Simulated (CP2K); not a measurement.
**CH6BFOSi (SMILES CB(F)[SiH2]O): PM6**

What is the vertical ionisation energy of CH6BFOSi at PM6? 

The calculation is run with CP2K 2026.2.

1 further run of the same task is left out (set aside as unsound or not needed).

## (1) The structure to begin with

The species is CH6BFOSi (11 atoms), meant as a singlet with charge 0. As SMILES, `CB(F)[SiH2]O`. The coordinates come from a GFN2-xTB relaxation. This is one conformer, not always the lowest.

Bond lengths: C1–B2 1.585 Å, B2–F3 1.329 Å, B2–Si4 1.982 Å, Si4–O5 1.640 Å, C1–H6 1.092 Å, C1–H7 1.088 Å, C1–H8 1.088 Å, Si4–H9 1.462 Å, Si4–H10 1.478 Å, O5–H11 0.953 Å. Some angles: C1–B2–F3 115.6°, C1–B2–Si4 125.2°, F3–B2–Si4 119.2°, B2–Si4–O5 112.2°, B2–C1–H6 109.1°, B2–C1–H7 112.9°, B2–C1–H8 112.9°, B2–Si4–H9 116.5°, B2–Si4–H10 112.3°, O5–Si4–H9 99.0°.

## (2) Energy and gradient at PM6

Input file qs.inp:

```
&GLOBAL
  PROJECT qs
  RUN_TYPE ENERGY_FORCE
  PRINT_LEVEL MEDIUM
&END GLOBAL

&FORCE_EVAL
  METHOD QS
  &DFT
    CHARGE 0
    MULTIPLICITY 1
    &QS
      METHOD PM6
      EPS_DEFAULT 1.0E-10
      &SE
        &COULOMB
          CUTOFF [angstrom] 50
          RC_RANGE [angstrom] 0
        &END COULOMB
        &EXCHANGE
          CUTOFF [angstrom] 50
          RC_RANGE [angstrom] 0
        &END EXCHANGE
      &END SE
    &END QS
    &POISSON
      PERIODIC NONE
      POISSON_SOLVER ANALYTIC
    &END POISSON
    &SCF
      SCF_GUESS ATOMIC
      EPS_SCF 1.0E-07
      MAX_SCF 40
      &OT ON
        MINIMIZER DIIS
        PRECONDITIONER FULL_ALL
      &END OT
      &OUTER_SCF
        EPS_SCF 1.0E-07
        MAX_SCF 10
      &END OUTER_SCF
    &END SCF
    &PRINT
      &MOMENTS
        PERIODIC F
        REFERENCE COM
        MAX_MOMENT 1
      &END MOMENTS
      &MO_CUBES
        NLUMO 1
        NHOMO -1
        WRITE_CUBE F
      &END MO_CUBES
      &HIRSHFELD OFF
      &END HIRSHFELD
    &END PRINT
  &END DFT
  &SUBSYS
    &CELL
      ABC [angstrom] 19.8 20.6 20
      PERIODIC NONE
    &END CELL
    &COORD
      UNIT bohr
      C     -0.7862961    -2.3720220     1.9611200
      B      1.4319400    -0.7745231     0.7376357
      F      3.7498024    -1.3933329     1.4776713
      Si     0.9764593     2.0580818    -1.6701777
      O     -1.8322596     2.0456474    -2.9781895
      H     -1.6107270    -1.3016811     3.5206543
      H     -0.1463215    -4.1636525     2.7424083
      H     -2.3215285    -2.7489279     0.6454360
      H      2.5214994     1.9875761    -3.9606014
      H      1.3664610     4.5468322    -0.4646081
      H     -3.3489915     2.1159641    -2.0113678
    &END COORD
    &TOPOLOGY
      &CENTER_COORDINATES
      &END CENTER_COORDINATES
    &END TOPOLOGY
  &END SUBSYS
  &PRINT
    &FORCES ON
    &END FORCES
  &END PRINT
&END FORCE_EVAL
```

Run with:

```sh
$ OMP_NUM_THREADS=1 cp2k.psmp -i qs.inp > qs.out 2>&1
```

The program printed:

```text
CP2K| version string:                                       CP2K version 2026.2
[...]
 GLOBAL| Method name                                                        CP2K
[...]
 GLOBAL| Run type                                                   ENERGY_FORCE
[...]
                             - Atoms:                                         11
[...]
                             - Spherical basis functions:                     31
[...]
 Number of electrons:                                                         30
[...]
     1 OT DIIS     0.15E+00    0.0     0.28116007       -34.5862469067 -3.46E+01
[...]
     7 OT DIIS     0.15E+00    0.0     0.00000010       -40.2909708576 -1.27E-11
  *** SCF run converged in     7 steps ***
  Core-core repulsion energy [eV]:                           1891.89475775661890
  Core Hamiltonian energy [eV]:                             -1814.60420331833620
  Two-electron integral energy [eV]:                        -2347.32725679776422
  Electronic energy [eV]:                                   -2988.26783171721854
  Total energy [eV]:                                        -1096.37307396059941
  Atomic reference energy [eV]:                              1090.88632467588627
  Heat of formation [kcal/mol]:                              -126.52745434651062
[...]
 SE_DIPOLE| Moment [Debye]          2.25574591      -0.28863704      -1.20748005
 SE_DIPOLE| Derivative [a.u.]       0.00000000       0.00000000       0.00000000
 *** WARNING in qs_scf_post_se.F:140 :: Printing of MO cube files not ***
 *** implemented for Semi-Empirical method.                           ***
 ENERGY| Total FORCE_EVAL ( QS ) energy [hartree]            -40.290970857642243
 FORCES| Atomic forces [hartree/bohr]
 FORCES|   Atom     x               y               z               |f|
 FORCES|      1  9.16777677E-05  1.43406879E-03  1.75824576E-03   2.27076776E-03
 FORCES|      2 -8.67399242E-03 -1.41778042E-02  1.13600588E-02   2.01320444E-02
 FORCES|      3  7.71319651E-03 -3.42781616E-03  3.63610229E-03   9.19046049E-03
 FORCES|      4  1.83940251E-02  2.74142511E-02 -2.48427101E-02   4.13163596E-02
 FORCES|      5 -1.68170901E-02 -2.57686562E-04  1.95744420E-02   2.58077450E-02
 FORCES|      6  1.19635666E-03  2.06315214E-03  1.44723927E-03   2.78968950E-03
 FORCES|      7  1.29871101E-03 -1.85882597E-03 -3.64981642E-04   2.29675768E-03
 FORCES|      8  1.46783846E-03 -3.76540630E-04 -2.91722682E-03   3.28733097E-03
 FORCES|      9  5.02903966E-03 -4.62933465E-03  1.47669985E-03   6.99304094E-03
 FORCES|     10 -1.68364743E-03 -5.56244732E-03  3.47152220E-03   6.76956094E-03
 FORCES|     11 -8.01611526E-03 -6.21016609E-04 -1.45993917E-02   1.66669134E-02
 FORCES| Sum     1.52655666E-16  3.05311332E-16 -4.71844785E-16
 FORCES| Total atomic force                                       5.82371242E-16
[...]
```

Run time: 0.64 s. Hardware: 1 thread of Arm Neoverse V1, shared host.

## (3) The doublet cation at the same level

Input file job.inp:

```
&GLOBAL
    PROJECT job
    RUN_TYPE ENERGY_FORCE
    PRINT_LEVEL MEDIUM
&END GLOBAL

&FORCE_EVAL
    METHOD QS
    &DFT
        CHARGE 1
        MULTIPLICITY 2
        UKS T
        ! Quickstep
        &QS
            METHOD PM6
            EPS_DEFAULT 1.0E-10
            &SE
                &COULOMB
                    CUTOFF [angstrom] 50
                    RC_RANGE [angstrom] 0
                &END COULOMB
                &EXCHANGE
                    CUTOFF [angstrom] 50
                    RC_RANGE [angstrom] 0
                &END EXCHANGE
            &END SE
        &END QS
        &POISSON
            PERIODIC NONE
            POISSON_SOLVER ANALYTIC
        &END POISSON
        &SCF
            SCF_GUESS ATOMIC
            EPS_SCF 1.0E-07
            MAX_SCF 100
            ADDED_MOS 2
            &DIAGONALIZATION
                ALGORITHM STANDARD
            &END DIAGONALIZATION
            &MIXING
                METHOD DIRECT_P_MIXING
                ALPHA 0.4
            &END MIXING
        &END SCF
        ! extra output
        &PRINT
            &MOMENTS
                PERIODIC F
                REFERENCE COM
                MAX_MOMENT 1
            &END MOMENTS
            &MO ON
                ENERGIES T
                OCCUPATION_NUMBERS T
                NDIGITS 6
                &EACH
                    QS_SCF 0
                &END EACH
                ADD_LAST NUMERIC
            &END MO
            &HIRSHFELD OFF
            &END HIRSHFELD
        &END PRINT
    &END DFT
    &SUBSYS
        &CELL
            ABC 19.8 20.6 20
            PERIODIC NONE
        &END CELL
        &COORD
            UNIT bohr
            C     -0.7862961    -2.3720220     1.9611200
            B      1.4319400    -0.7745231     0.7376357
            F      3.7498024    -1.3933329     1.4776713
            Si     0.9764593     2.0580818    -1.6701777
            O     -1.8322596     2.0456474    -2.9781895
            H     -1.6107270    -1.3016811     3.5206543
            H     -0.1463215    -4.1636525     2.7424083
            H     -2.3215285    -2.7489279     0.6454360
            H      2.5214994     1.9875761    -3.9606014
            H      1.3664610     4.5468322    -0.4646081
            H     -3.3489915     2.1159641    -2.0113678
        &END COORD
        &TOPOLOGY
            &CENTER_COORDINATES
            &END CENTER_COORDINATES
        &END TOPOLOGY
    &END SUBSYS
    &PRINT
        &FORCES ON
        &END FORCES
    &END PRINT
&END FORCE_EVAL
```

Run with:

```sh
$ OMP_NUM_THREADS=1 cp2k.psmp -i job.inp > job.out 2>&1
```

The program printed:

```text
CP2K| version string:                                       CP2K version 2026.2
[...]
 GLOBAL| Method name                                                        CP2K
[...]
 GLOBAL| Run type                                                   ENERGY_FORCE
[...]
                             - Atoms:                                         11
[...]
                             - Spherical basis functions:                     31
[...]
 Number of electrons:                                                         15
[...]
     1 P_Mix/Diag. 0.40E+00    0.0     0.36186744       -33.2754360276 -3.33E+01
[...]
    25 DIIS/Diag.  0.52E-07    0.0     0.00000003       -39.9583482703 -6.39E-14
  *** SCF run converged in    25 steps ***
  Core-core repulsion energy [eV]:                           1891.89475775661890
  Core Hamiltonian energy [eV]:                             -1787.07660443183204
  Two-electron integral energy [eV]:                        -2384.28021276137815
  Electronic energy [eV]:                                   -2979.21671081252134
  Total energy [eV]:                                        -1087.32195305590221
  Atomic reference energy [eV]:                              1090.88632467588627
  Heat of formation [kcal/mol]:                                82.19636874570904
[...]
 SE_DIPOLE| Moment [Debye]          1.76692909      -0.20119686      -1.67914765
 SE_DIPOLE| Derivative [a.u.]       0.00000000       0.00000000       0.00000000
 ENERGY| Total FORCE_EVAL ( QS ) energy [hartree]            -39.958348270256188
 FORCES| Atomic forces [hartree/bohr]
 FORCES|   Atom     x               y               z               |f|
 FORCES|      1 -6.95968996E-03  2.60423022E-02 -1.74752042E-02   3.21250922E-02
 FORCES|      2  2.87240140E-02 -6.55680318E-02  5.67247103E-02   9.13341586E-02
 FORCES|      3 -1.29182011E-02  1.56002346E-02 -1.43653932E-02   2.48316686E-02
 FORCES|      4  8.16844495E-04  6.32535873E-02 -5.94240414E-02   8.67922821E-02
 FORCES|      5  3.51312016E-03 -8.05783876E-03  3.09743400E-02   3.21975235E-02
 FORCES|      6 -1.78720155E-03  3.02064387E-03  6.09499965E-03   7.03330644E-03
 FORCES|      7  7.90444330E-03 -6.20646961E-03 -3.01918894E-04   1.00544340E-02
 FORCES|      8 -4.78665490E-03 -4.70503587E-03 -2.95887159E-03   7.33514477E-03
 FORCES|      9  5.28487145E-03 -1.39583399E-02  4.55913650E-03   1.56061156E-02
 FORCES|     10 -2.51329185E-03 -1.22496805E-02  1.19131269E-02   1.72711870E-02
 FORCES|     11 -1.72782540E-02  2.82862845E-03 -1.57408842E-02   2.35438874E-02
 FORCES| Sum     3.53883589E-16 -2.63677968E-16 -6.93889390E-17
 FORCES| Total atomic force                                       4.46737608E-16
[...]
```

Run time: 0.32 s. Hardware: 1 thread of Arm Neoverse V1, shared host.

## (4) Outcome

Level: PM6.

| quantity | value |
| --- | --- |
| singlet CH6BFOSi: total energy | -40.29097 Eh |
| singlet CH6BFOSi: dipole moment | 2.57 D |
| singlet CH6BFOSi: heat of formation at this unrelaxed shape | -126.5 kcal/mol |
| singlet CH6BFOSi: largest force on an atom | 2.125 eV/Å |
| doublet cation: total energy | -39.95835 Eh |
| doublet cation: HOMO energy (highest over α and β) | -15.27 eV |
| doublet cation: LUMO energy (lowest over α and β) | -8.86 eV |
| doublet cation: heat of formation at this unrelaxed shape | 82.2 kcal/mol |
| doublet cation: largest force on an atom | 4.697 eV/Å |
| vertical ionisation energy (to the doublet cation) | 9.051 eV |

In words: Removing an electron at fixed nuclei costs 9.05 eV (209 kcal/mol). The largest force (singlet CH6BFOSi) is 2.12 eV/Å: the shape isn't a stationary point for this species at this level.
